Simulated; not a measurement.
# ZrTi2Si3: one candidate structure

Aim: relax ZrTi2Si3 from this start, LaAl3Pd2 type (P6/mmm, No. 191), and see where it ends.

Program: an electronic-structure code. Level of theory: DFT PBE, scalar-relativistic, plane waves, PAW. These are calculated values, not measurements.

**1. The system as given**

The structure is hexagonal, space group P6/mmm (No. 191). Conventional cell: a = 5.136 Å, b = 5.136 Å, c = 3.941 Å, α = 90.00°, β = 90.00°, γ = 120.00°. Zr (site symmetry 6/mmm) is surrounded by 6 Ti at 2.97 Å and 12 Si at 3.24 Å. Ti (site symmetry -6m2) has 6 Si at 2.47 Å in its first shell of neighbours. Si (site symmetry mmm) has 4 Ti at 2.47 Å and 4 Si at 2.57 Å and 4 Zr at 3.24 Å in its first shell of neighbours.

Structure file:

```cif
data_structure
_symmetry_space_group_name_H-M 'P6/mmm'
_symmetry_Int_Tables_number 191
_cell_length_a 5.1362
_cell_length_b 5.1362
_cell_length_c 3.9413
_cell_angle_alpha 90.000
_cell_angle_beta 90.000
_cell_angle_gamma 120.000
_cell_volume 90.04
loop_
_atom_site_label
_atom_site_type_symbol
_atom_site_symmetry_multiplicity
_atom_site_Wyckoff_symbol
_atom_site_fract_x
_atom_site_fract_y
_atom_site_fract_z
_atom_site_occupancy
Zr1 Zr 1 a 0.00000 0.00000 0.00000 1
Ti1 Ti 2 c 0.33333 0.66667 0.00000 1
Si1 Si 3 g 0.50000 0.00000 0.50000 1
```

**2. Quick check of gap, pressure and forces**

Input file input.yaml:

```yaml
crystal:
  lattice:
    - [5.1362343504, 0.0, 0.0]
    - [-2.5681171752, 4.4481094273, 0.0]
    - [0.0, 0.0, 3.9412822087]
  atoms:
    - { symbol: Zr, position: [0.0, 0.0, 0.0] }
    - { symbol: Ti, position: [0.3333333333, 0.6666666667, 0.0] }
    - { symbol: Ti, position: [0.6666666667, 0.3333333333, 0.0] }
    - { symbol: Si, position: [0.5, 0.0, 0.5] }
    - { symbol: Si, position: [0.5, 0.5, 0.5] }
    - { symbol: Si, position: [0.0, 0.5, 0.5] }
basis:
  ecutwfc: 420
kpoints:
  mp_grid: { grid: [6, 6, 4] }
hamiltonian:
  xc: pbe
scf:
  occupations: { method: gaussian, width: 0.1 }
  lower_state_search: "off"
output:
  forces: true
  stress: true
  eigenvalues: true
```

Run with:

```bash
$ dft run input.yaml --threads 1 --pin off --max-ram 2560MiB --backend cpu --events-out ev --progress --plain --runs-dir out
```

What it wrote, shortened:

```text
[...]
SCF converged after 6 iterations
Free energy (F): -11092.735117 eV
[...]
E sigma→0 (E₀):  -11092.722878 eV
Entropy (-TS):   -0.024478 eV (-4.080 meV/atom)
Fermi energy:    13.932617 eV
[...]
--- Forces (eV/Å), atoms counted from 1 ---
  atom   1  Zr     0.00000000     0.00000000     0.00000000
  atom   2  Ti    -0.00000000     0.00000000     0.00000000
  atom   3  Ti     0.00000000    -0.00000000    -0.00000000
  atom   4  Si     0.00000000     0.00000000     0.00000000
  atom   5  Si    -0.00000000    -0.00000000     0.00000000
  atom   6  Si    -0.00000000     0.00000000     0.00000000
[...]
--- Stress (GPa, compression-positive) ---
       11.829912      -0.000000      -0.000000
       -0.000000      11.829912       0.000000
       -0.000000       0.000000      23.564280
  P = ⅓ Tr σ = 15.7414 GPa (157.414 kbar)
--- Band table (eV; the first three rows and the last of 21) ---
[...]
```

Wall time 3.8 s (1 thread of Arm Neoverse V2, shared host); peak memory 0.37 GiB.

The probe gives pressure 15.7 GPa, largest force 0.00 eV/Å, gap on this mesh none (metal). With stress or forces this large, a rough relaxation on a coarse mesh goes ahead of the careful one.

**3. Coarse relaxation**

Edit input.yaml of step 2 so:

```diff
@@ -25 +25,6 @@
   eigenvalues: true
+relax:
+  adjacent_minimum: "off"
+  f_tol: 0.04
+  max_steps: 70
+  cell: { stress_tol: 0.4 }
```

Run with:

```bash
$ dft run input.yaml --threads 1 --pin off --max-ram 2560MiB --backend cpu --events-out ev --progress --plain --runs-dir out
```

What it wrote:

```text
Warning: RAYON_NUM_THREADS=1 ignored (pool sized by the plan → 1); use --threads N
Engine: dft, aarch64-unknown-linux-gnu
Pseudopotentials: kind: paw
Pseudopotential: Zr, paw, valence charge 12, recommended cutoff 420 eV (normal), Zr.paw
Pseudopotential: Ti, paw, valence charge 12, recommended cutoff 420 eV (normal), Ti.paw
Pseudopotential: Si, paw, valence charge 4, recommended cutoff 420 eV (normal), Si.paw
Functional definition: PBE
  parameter kappa = 0.804
  parameter beta = 0.06672455060314922
  exchange = pbe_x(kappa = kappa, mu = beta*pi^2/3)
  correlation = pbe_c(beta = beta)
Crystal: 6 atoms, lattice volume = 90.045 Å³
Basis set: ecut = 420 eV, 1783 PW (Γ), exchange–correlation on 72×72×54 points (8 copies of the dense FFT grid, shifted against one another)
Bands: 30, of which v1, the nominal top of the filled ones, is band 24 counted from 1 (23 counted from 0)
Symmetry: 24 space group operations
Space group: P6/mmm (ITA 191), of the structure as read, at distance tolerance 4.5e-5 Å
k-points: 21 of 144
Non-local potential: Zr, projectors of the file, l = 0: 3, l = 1: 2, l = 2: 2, l = 3: 2
Non-local potential: Ti, projectors of the file, l = 0: 3, l = 1: 2, l = 2: 3, l = 3: 1
Non-local potential: Si, projectors of the file, l = 0: 2, l = 1: 2, l = 2: 2
PAW form: soft (Blöchl's): semilocal exchange-correlation on the pseudo side does not see the compensation charge
PAW one-centre angular grid: Zr, 590 points (default); XC on 64 Gauss nodes
PAW one-centre angular grid: Ti, 590 points (default); XC on 64 Gauss nodes
PAW one-centre angular grid: Si, 110 points (default); XC on 64 Gauss nodes
Initial density: superposition of atomic densities (neutral atoms: chi_scale 0, normalization atom), corrected by the library's trained network
Initial wavefunctions: pseudopotential atomic-orbital guess
Functional: x = pbe(κ = 0.804, μ = 0.2195149727645171), c = pbe(β = 0.06672455060314922)
SCF iter   1: F=—  HF=-11092.750719 eV  |F-HF|=—  |Δ(HF+E_count)|=         —  Δρ=7.61e-3  dr2=7.78e-2  ethr=1.77e-3  ⟨swp⟩=5.5  Hψ=2798  notcnv=0
preconditioner: auto → Kerker (q_TF=auto, 2.457 Å⁻¹)  [metal: Δε(μ)=0.037 eV  Ē_g=5.466 eV  σ=0.100 eV  W_gap=0.20  n_scr=26 (ndim 8)  ℏωp=19.2 eV  f_vac=0.000  D(μ)=4.60/eV (n_scr^D=44)]
SCF iter   2: F=—  HF=-11092.738767 eV  |F-HF|=—  |Δ(HF+E_count)|=   1.20e-2  Δρ=3.42e-3  dr2=1.66e-2  ethr=1.62e-4  ⟨swp⟩=1.3  Hψ=805  notcnv=0  defer=1
SCF iter   3: F=—  HF=-11092.735343 eV  |F-HF|=—  |Δ(HF+E_count)|=   3.42e-3  Δρ=6.72e-4  dr2=5.85e-4  ethr=3.46e-5  ⟨swp⟩=2.5  Hψ=844  notcnv=0  defer=1
SCF iter   4: F=—  HF=-11092.735176 eV  |F-HF|=—  |Δ(HF+E_count)|=   1.67e-4  Δρ=9.46e-5  dr2=1.04e-5  ethr=1.22e-6  ⟨swp⟩=2.0  Hψ=850  notcnv=0  defer=1
SCF iter   5: F=—  HF=-11092.735117 eV  |F-HF|=—  |Δ(HF+E_count)|=   5.87e-5  Δρ=2.67e-5  dr2=5.86e-7  ethr=2.16e-8  ⟨swp⟩=2.0  Hψ=995  notcnv=0  defer=1
SCF iter   6: F=-11092.735117 eV  HF=-11092.735117 eV  |F-HF|=5.61e-8  |Δ(HF+E_count)|=   2.19e-9  Δρ=8.18e-6  dr2=8.73e-8  ethr=2.08e-10  ⟨swp⟩=8.8  Hψ=2847  notcnv=0
SCF 1 converged in 6 iterations: F = -11092.735117 eV  dr2 = 8.73e-8
relax step   1: F+E_penalty+E_count = -11092.73511724 eV  Δ(F+E_penalty+E_count) = +0.000e0 eV  max|allowed force component| = 2.544e-17 eV/Å  Δτ_max = 0.0000 Å  P = +15.741 GPa  Ω = 90.045 Å³  (6 SCF iters, dr2 threshold 1.00e-7 eV, accepted)
Crystal: 6 atoms, lattice volume = 98.561 Å³
Basis set: ecut = 420 eV, 1915 PW (Γ), exchange–correlation on 72×72×54 points (8 copies of the dense FFT grid, shifted against one another)
Initial density: handed on by an earlier stage of this run
Initial wavefunctions: those handed on with the density
iter 1 solved again at ethr=7.26e-4 eV; its pass at ethr=3.10e-3 eV (dr2=3.48e-1 eV) is discarded
SCF iter   1: F=—  HF=-11093.247172 eV  |F-HF|=—  |Δ(HF+E_count)|=         —  Δρ=1.06e-2  dr2=3.47e-1  ethr=7.26e-4  ⟨swp⟩=1.0  Hψ=3375  notcnv=0
preconditioner: auto → Kerker (q_TF=auto, 2.420 Å⁻¹)  [metal: Δε(μ)=0.070 eV  Ē_g=5.172 eV  σ=0.100 eV  W_gap=0.37  n_scr=26 (ndim 8)  ℏωp=18.3 eV  f_vac=0.000  D(μ)=5.15/eV (n_scr^D=46)]
SCF iter   2: F=—  HF=-11093.216422 eV  |F-HF|=—  |Δ(HF+E_count)|=   3.07e-2  Δρ=4.56e-3  dr2=6.84e-2  ethr=7.22e-4  ⟨swp⟩=2.1  Hψ=790  notcnv=0  defer=1
SCF iter   3: F=—  HF=-11093.206397 eV  |F-HF|=—  |Δ(HF+E_count)|=   1.00e-2  Δρ=1.05e-3  dr2=2.55e-3  ethr=1.42e-4  ⟨swp⟩=2.0  Hψ=672  notcnv=0  defer=1
SCF iter   4: F=—  HF=-11093.205917 eV  |F-HF|=—  |Δ(HF+E_count)|=   4.79e-4  Δρ=3.07e-4  dr2=1.25e-4  ethr=5.30e-6  ⟨swp⟩=2.0  Hψ=858  notcnv=0  defer=1
SCF iter   5: F=—  HF=-11093.205883 eV  |F-HF|=—  |Δ(HF+E_count)|=   3.41e-5  Δρ=7.09e-5  dr2=5.04e-6  ethr=2.60e-7  ⟨swp⟩=2.2  Hψ=914  notcnv=0  defer=1
SCF iter   6: F=-11093.205883 eV  HF=-11093.205883 eV  |F-HF|=1.79e-7  |Δ(HF+E_count)|=   6.27e-8  Δρ=1.78e-5  dr2=5.39e-7  ethr=1.25e-9  ⟨swp⟩=6.7  Hψ=2825  notcnv=0
SCF 2 converged in 6 iterations: F = -11093.205883 eV  dr2 = 5.39e-7
relax step   2: F+E_penalty+E_count = -11093.20588302 eV  Δ(F+E_penalty+E_count) = -4.708e-1 eV  max|allowed force component| = 1.262e-17 eV/Å  Δτ_max = 0.0000 Å  P = +0.825 GPa  Ω = 98.561 Å³  energy of the carried Pulay correction = -1.504e-3 eV  (6 SCF iters, dr2 threshold 6.00e-7 eV, accepted)
Crystal: 6 atoms, lattice volume = 98.845 Å³
iter 1 solved again at ethr=1.06e-5 eV; its pass at ethr=3.10e-3 eV (dr2=5.10e-3 eV) is discarded
SCF iter   1: F=—  HF=-11093.236566 eV  |F-HF|=—  |Δ(HF+E_count)|=         —  Δρ=1.97e-3  dr2=5.08e-3  ethr=1.06e-5  ⟨swp⟩=2.1  Hψ=3533  notcnv=0
preconditioner: auto → Kerker (q_TF=auto, 2.419 Å⁻¹)  [metal: Δε(μ)=0.026 eV  Ē_g=5.170 eV  σ=0.100 eV  W_gap=0.15  n_scr=26 (ndim 8)  ℏωp=18.3 eV  f_vac=0.000  D(μ)=4.62/eV (n_scr^D=44)]
SCF iter   2: F=—  HF=-11093.235974 eV  |F-HF|=—  |Δ(HF+E_count)|=   5.92e-4  Δρ=1.12e-3  dr2=1.38e-3  ethr=1.06e-5  ⟨swp⟩=1.1  Hψ=633  notcnv=0
SCF iter   3: F=—  HF=-11093.235778 eV  |F-HF|=—  |Δ(HF+E_count)|=   1.96e-4  Δρ=1.64e-4  dr2=2.59e-5  ethr=2.87e-6  ⟨swp⟩=2.0  Hψ=773  notcnv=0
SCF iter   4: F=—  HF=-11093.235750 eV  |F-HF|=—  |Δ(HF+E_count)|=   2.77e-5  Δρ=4.47e-5  dr2=2.28e-6  ethr=5.39e-8  ⟨swp⟩=2.0  Hψ=812  notcnv=0
iter 5 did not close the SCF: its close was put off for the readings that it lacked (scf_convergence_deferred on its scf_iter line)
SCF iter   5: F=-11093.235750 eV  HF=-11093.235750 eV  |F-HF|=1.29e-7  |Δ(HF+E_count)|=   2.76e-7  Δρ=1.27e-5  dr2=2.94e-7  ethr=4.74e-9  ⟨swp⟩=2.5  Hψ=1031  notcnv=0
SCF iter   6: F=-11093.235750 eV  HF=-11093.235750 eV  |F-HF|=4.06e-9  |Δ(HF+E_count)|=   1.99e-8  Δρ=2.92e-6  dr2=1.48e-8  ethr=6.12e-10  ⟨swp⟩=2.9  Hψ=2179  notcnv=0
SCF 3 converged in 6 iterations: F = -11093.235750 eV  dr2 = 1.48e-8
relax step   3: F+E_penalty+E_count = -11093.23574994 eV  Δ(F+E_penalty+E_count) = -2.987e-2 eV  max|allowed force component| = 4.626e-18 eV/Å  Δτ_max = 0.0000 Å  P = -0.041 GPa  Ω = 98.845 Å³  energy of the carried Pulay correction = -1.564e-3 eV  (6 SCF iters, dr2 threshold 6.00e-7 eV, accepted)
Crystal: 6 atoms, lattice volume = 98.573 Å³
Basis set: ecut = 420 eV, 1905 PW (Γ), exchange–correlation on 72×72×54 points (8 copies of the dense FFT grid, shifted against one another)
iter 1 solved again at ethr=7.03e-6 eV; its pass at ethr=3.10e-3 eV (dr2=3.37e-3 eV) is discarded
SCF iter   1: F=—  HF=-11093.242397 eV  |F-HF|=—  |Δ(HF+E_count)|=         —  Δρ=1.42e-3  dr2=3.42e-3  ethr=7.03e-6  ⟨swp⟩=2.1  Hψ=3508  notcnv=0
preconditioner: auto → Kerker (q_TF=auto, 2.420 Å⁻¹)  [metal: Δε(μ)=0.009 eV  Ē_g=5.209 eV  σ=0.100 eV  W_gap=0.05  n_scr=26 (ndim 8)  ℏωp=18.3 eV  f_vac=0.000  D(μ)=4.41/eV (n_scr^D=44)]
SCF iter   2: F=—  HF=-11093.241945 eV  |F-HF|=—  |Δ(HF+E_count)|=   4.52e-4  Δρ=8.08e-4  dr2=9.54e-4  ethr=7.03e-6  ⟨swp⟩=1.1  Hψ=633  notcnv=0
SCF iter   3: F=—  HF=-11093.241765 eV  |F-HF|=—  |Δ(HF+E_count)|=   1.80e-4  Δρ=1.35e-4  dr2=2.79e-5  ethr=1.99e-6  ⟨swp⟩=2.0  Hψ=780  notcnv=0
SCF iter   4: F=—  HF=-11093.241740 eV  |F-HF|=—  |Δ(HF+E_count)|=   2.51e-5  Δρ=4.68e-5  dr2=3.04e-6  ethr=5.82e-8  ⟨swp⟩=2.2  Hψ=797  notcnv=0
iter 5 did not close the SCF: its close was put off for the readings that it lacked (scf_convergence_deferred on its scf_iter line)
SCF iter   5: F=-11093.241740 eV  HF=-11093.241740 eV  |F-HF|=1.18e-7  |Δ(HF+E_count)|=   4.47e-7  Δρ=1.23e-5  dr2=2.84e-7  ethr=6.33e-9  ⟨swp⟩=2.2  Hψ=877  notcnv=0
SCF iter   6: F=-11093.241740 eV  HF=-11093.241740 eV  |F-HF|=1.16e-9  |Δ(HF+E_count)|=   2.18e-8  Δρ=2.75e-6  dr2=8.22e-9  ethr=5.92e-10  ⟨swp⟩=2.5  Hψ=2191  notcnv=0
the search or the solves at the SCF's close seem to have found levels that the self-consistency loop had missed (the run counts 1). By its estimate they hold under 1e-12 electrons; where the run keeps them, the occupations were computed again with them
SCF 4 converged in 6 iterations: F = -11093.241740 eV  dr2 = 8.22e-9
relax step   4: F+E_penalty+E_count = -11093.24173960 eV  Δ(F+E_penalty+E_count) = -5.990e-3 eV  max|allowed force component| = 3.469e-18 eV/Å  Δτ_max = 0.0000 Å  P = -0.032 GPa  Ω = 98.573 Å³  energy of the carried Pulay correction = -1.528e-3 eV  (6 SCF iters, dr2 threshold 6.00e-7 eV, accepted)
Basis set: ecut = 420 eV, 1905 PW (Γ), exchange–correlation on 72×72×60 points (8 copies of the dense FFT grid, shifted against one another)
Initial wavefunctions: pseudopotential atomic-orbital guess (no wavefunctions were taken with the density)
iter 1 solved again at ethr=1.98e-7 eV; its pass at ethr=3.10e-3 eV (dr2=9.49e-5 eV) is discarded
SCF iter   1: F=—  HF=-11093.244202 eV  |F-HF|=—  |Δ(HF+E_count)|=         —  Δρ=2.58e-4  dr2=2.41e-6  ethr=1.98e-7  ⟨swp⟩=3.2  Hψ=4453  notcnv=0
preconditioner: auto → Kerker (q_TF=auto, 2.420 Å⁻¹)  [metal: Δε(μ)=0.006 eV  Ē_g=5.211 eV  σ=0.100 eV  W_gap=0.03  n_scr=26 (ndim 8)  ℏωp=18.3 eV  f_vac=0.000  D(μ)=4.49/eV (n_scr^D=44)]
SCF iter   2: F=—  HF=-11093.244221 eV  |F-HF|=—  |Δ(HF+E_count)|=   1.85e-5  Δρ=1.32e-4  dr2=6.95e-7  ethr=5.02e-9  ⟨swp⟩=2.3  Hψ=1013  notcnv=0
SCF iter   3: F=—  HF=-11093.244260 eV  |F-HF|=—  |Δ(HF+E_count)|=   3.88e-5  Δρ=3.41e-6  dr2=1.24e-8  ethr=1.45e-9  ⟨swp⟩=2.0  Hψ=876  notcnv=0
iter 4 did not close the SCF: its close was put off for the readings that it lacked (scf_convergence_deferred on its scf_iter line)
SCF iter   4: F=-11093.244260 eV  HF=-11093.244260 eV  |F-HF|=1.78e-10  |Δ(HF+E_count)|=   1.09e-9  Δρ=1.33e-6  dr2=1.17e-9  ethr=2.57e-11  ⟨swp⟩=2.5  Hψ=1106  notcnv=0
iter 5 did not close the SCF: its close was put off for the readings that it lacked (scf_convergence_deferred on its scf_iter line)
SCF iter   5: F=-11093.244260 eV  HF=-11093.244260 eV  |F-HF|=4.00e-11  |Δ(HF+E_count)|=  5.60e-10  Δρ=2.22e-7  dr2=7.89e-11  ethr=2.45e-12  ⟨swp⟩=2.8  Hψ=1014  notcnv=0
SCF iter   6: F=-11093.244260 eV  HF=-11093.244260 eV  |F-HF|=3.64e-12  |Δ(HF+E_count)|=  7.28e-12  Δρ=7.00e-8  dr2=6.37e-12  ethr=1.00e-12  ⟨swp⟩=2.0  Hψ=1541  notcnv=0
SCF 5 converged in 6 iterations: F = -11093.244260 eV  dr2 = 6.37e-12
relax step   5: F+E_penalty+E_count = -11093.24425955 eV  Δ(F+E_penalty+E_count) = -2.520e-3 eV  max|allowed force component| = 5.204e-18 eV/Å  Δτ_max = 0.0000 Å  P = +0.007 GPa  Ω = 98.573 Å³  stress off target by 1.70e-1 GPa  SCF on the basis re-selected at this cell (its energy is not comparable with the rows above)  (6 SCF iters)
basis re-selected at this cell: Δ(F+E_penalty+E_count) = -2.520e-3 eV, ΔP = +0.038 GPa vs the last step (what re-selecting the basis moved, of the pressure what is left beyond the Pulay correction that the steps carried, after the strain that the cell walked since its last selection, with what the two solves' SCF thresholds leave and, on support functions, any second-order correction that the steps lacked; it is no measure of the basis error at this ecutwfc). The dense FFT grid was sized anew with the basis: this SCF ran on 36×36×30 points, the steps before it on 36×36×27, so part of this shift can come from that change (see relax.cell in the input reference). This SCF's stress stands 1.70e-1 GPa from its target on what of the cell is left free (relax.cell.stress_tol is 4.00e-1 GPa) and its largest allowed force component is 5.20e-18 eV/Å (relax.f_tol is 4.00e-2 eV/Å): within both
SCF converged after 6 iterations
Free energy (F): -11093.244260 eV
Harris-Foulkes:  -11093.244260 eV  (|F-HF|=3.64e-12)
Internal energy: -11093.221803 eV  (E = F + TS)
E sigma→0 (E₀):  -11093.233031 eV
Entropy (-TS):   -0.022456 eV (-3.743 meV/atom)
Fermi energy:    12.623336 eV
--- Per-component energies (eV) ---
  E_band       = -365.736031
  E_kinetic    = 1007.449257
  E_local      = -2820.958659  (includes V_loc(G=0)·N_el)
  E_nonlocal   = 172.414846
  E_hartree    = 1143.803393
  E_xc         = -527.047774
  E_vxc        = -581.753269  (∫ρ·V_xc dr)
  E_paw        = -6587.947191  (= ΣΔE_a)
  E_vpaw       = -430.495326  (= ΣTr[D̂ρ^β])
  E_aug_tail   = 0.000306  (compensation charges beyond the density's cutoff)
  E_ewald      = -3480.935981
  E_smearing   = -0.022456  (= −TS)
  E_closure    = 0.000000  (closes the sum)
  Σ components = -11093.244260   (vs F -11093.244260, Δ=0.00e0)
--- Forces (eV/Å), atoms counted from 1 ---
  atom   1  Zr     0.00000000    -0.00000000     0.00000000
  atom   2  Ti    -0.00000000     0.00000000     0.00000000
  atom   3  Ti     0.00000000    -0.00000000    -0.00000000
  atom   4  Si     0.00000000     0.00000000     0.00000000
  atom   5  Si     0.00000000     0.00000000     0.00000000
  atom   6  Si    -0.00000000     0.00000000     0.00000000
  max |Σ_I F_I| component: 3.47e-18 eV/Å
--- Stress (GPa, compression-positive) ---
        0.094977       0.000000       0.000000
        0.000000       0.094977       0.000000
        0.000000       0.000000      -0.170174
  P = ⅓ Tr σ = 0.0066 GPa (0.066 kbar)
--- Band table (eV; the first three rows and the last of 21) ---
  k-point 0: bands = ["-43.7783", "-43.7334", "-36.5013", "-20.2278", "-20.1726", "-20.1227", "-20.1227", "-19.9385", "-19.9385", "-14.5813", "-14.4795", "-14.4795", "0.8116", "6.0919", "7.0496", "7.0496", "9.1282", "9.1282", "9.8403", "9.9898", "10.7122", "10.7122", "11.6812", "12.2271", "12.2271", "13.5788", "13.5788", "14.3161", "14.3161", "14.3387"]
  k-point 1: bands = ["-43.7780", "-43.7333", "-36.5008", "-20.2379", "-20.1787", "-20.1216", "-20.1216", "-19.9382", "-19.9382", "-14.5972", "-14.4779", "-14.4779", "1.2199", "6.5548", "6.9516", "6.9516", "7.6941", "8.8018", "8.8018", "10.5935", "10.5935", "11.3808", "12.3954", "12.3954", "12.5744", "13.6511", "13.6511", "14.2174", "14.9266", "14.9266"]
  k-point 2: bands = ["-43.7776", "-43.7332", "-36.5002", "-20.2480", "-20.1848", "-20.1205", "-20.1205", "-19.9378", "-19.9378", "-14.6130", "-14.4762", "-14.4762", "1.7468", "6.4297", "6.8555", "6.8555", "7.1589", "8.5340", "8.5340", "10.5091", "10.5091", "12.0248", "12.5054", "12.5054", "12.6878", "13.7101", "13.7101", "14.2045", "14.8100", "14.8100"]
  k-point 20: bands = ["-43.7553", "-43.7553", "-36.5011", "-20.2161", "-20.2161", "-20.1422", "-20.0314", "-20.0314", "-19.9067", "-14.6134", "-14.4796", "-14.4796", "3.1611", "3.1611", "5.4756", "8.3729", "8.3729", "9.7052", "9.7052", "10.1746", "11.3097", "12.0430", "12.0430", "12.0925", "12.9642", "13.3519", "13.3519", "14.2814", "14.2814", "14.8665"]
--- Relaxed structure (4 steps of the walk, 4 accepted, 1 SCFs on fresh bases) ---
  F+E_penalty+E_count = -11093.24425955 eV   max|allowed force component| = 5.204e-18 eV/Å   (the final SCF, on the basis selected at the relaxed cell)
  cell:  # Å, volume = 98.5731 Å³
    - [5.195829270453329, 8.533675195854213e-33, -7.731341390434311e-18]
    - [-2.5979146352266644, 4.49972014193935, 3.865670695217156e-18]
    - [-5.932633947848326e-18, 7.903125113631744e-34, 4.216170627041174]
  atoms:
    - { symbol: Zr, position: [-1.3951705617690642e-33, -2.7752635506908303e-34, 1.6967211169459255e-37] }
    - { symbol: Ti, position: [0.3333333333333332, 0.6666666666666666, 1.7456398285676537e-34] }
    - { symbol: Ti, position: [0.6666666666666669, 0.3333333333333333, -1.925929944387236e-34] }
    - { symbol: Si, position: [0.5, -3.6592586578447893e-34, 0.49999999999999994] }
    - { symbol: Si, position: [0.5, 0.49999999999999994, 0.49999999999999994] }
    - { symbol: Si, position: [-2.7184672142954694e-17, 0.49999999999999994, 0.49999999999999994] }
```

Run time: 22 s. Hardware: 1 thread of Arm Neoverse V2, shared host; peak memory 0.4 GiB.

Relaxation path:

| step | energy from step 1 (eV/cell) | largest force component (eV/Å) | pressure (GPa) | volume (Å³) |
| --- | --- | --- | --- | --- |
| 1 | 0.0000 | 0.0000 | 15.74 | 90.04 |
| 2 | -0.4708 | 0.0000 | 0.82 | 98.56 |
| 3 | -0.5006 | 0.0000 | -0.04 | 98.84 |
| 4 | -0.5066 | 0.0000 | -0.03 | 98.57 |
| 5 | -0.5091 | 0.0000 | 0.01 | 98.57 |

Step 1 is the start. Step 5 repeats the geometry before it on a plane-wave basis chosen anew for that cell, so its energy need not be comparable with the rows above.

|  | before | after | change |
| --- | --- | --- | --- |
| a (Å) | 5.136 | 5.196 | +1.2 % |
| b (Å) | 5.136 | 5.196 | +1.2 % |
| c (Å) | 3.941 | 4.216 | +7.0 % |
| volume (Å³/atom) | 15.01 | 16.43 | +9.5 % |
| shortest distance (Å) | 2.466 | 2.587 | +4.9 % |
| space group (0.01 Å) | P6/mmm | P6/mmm | same |

Forces and stress were held to the start's 24 operations: a distortion of lower symmetry was not tested.

(Continued in part 2 of 2.)
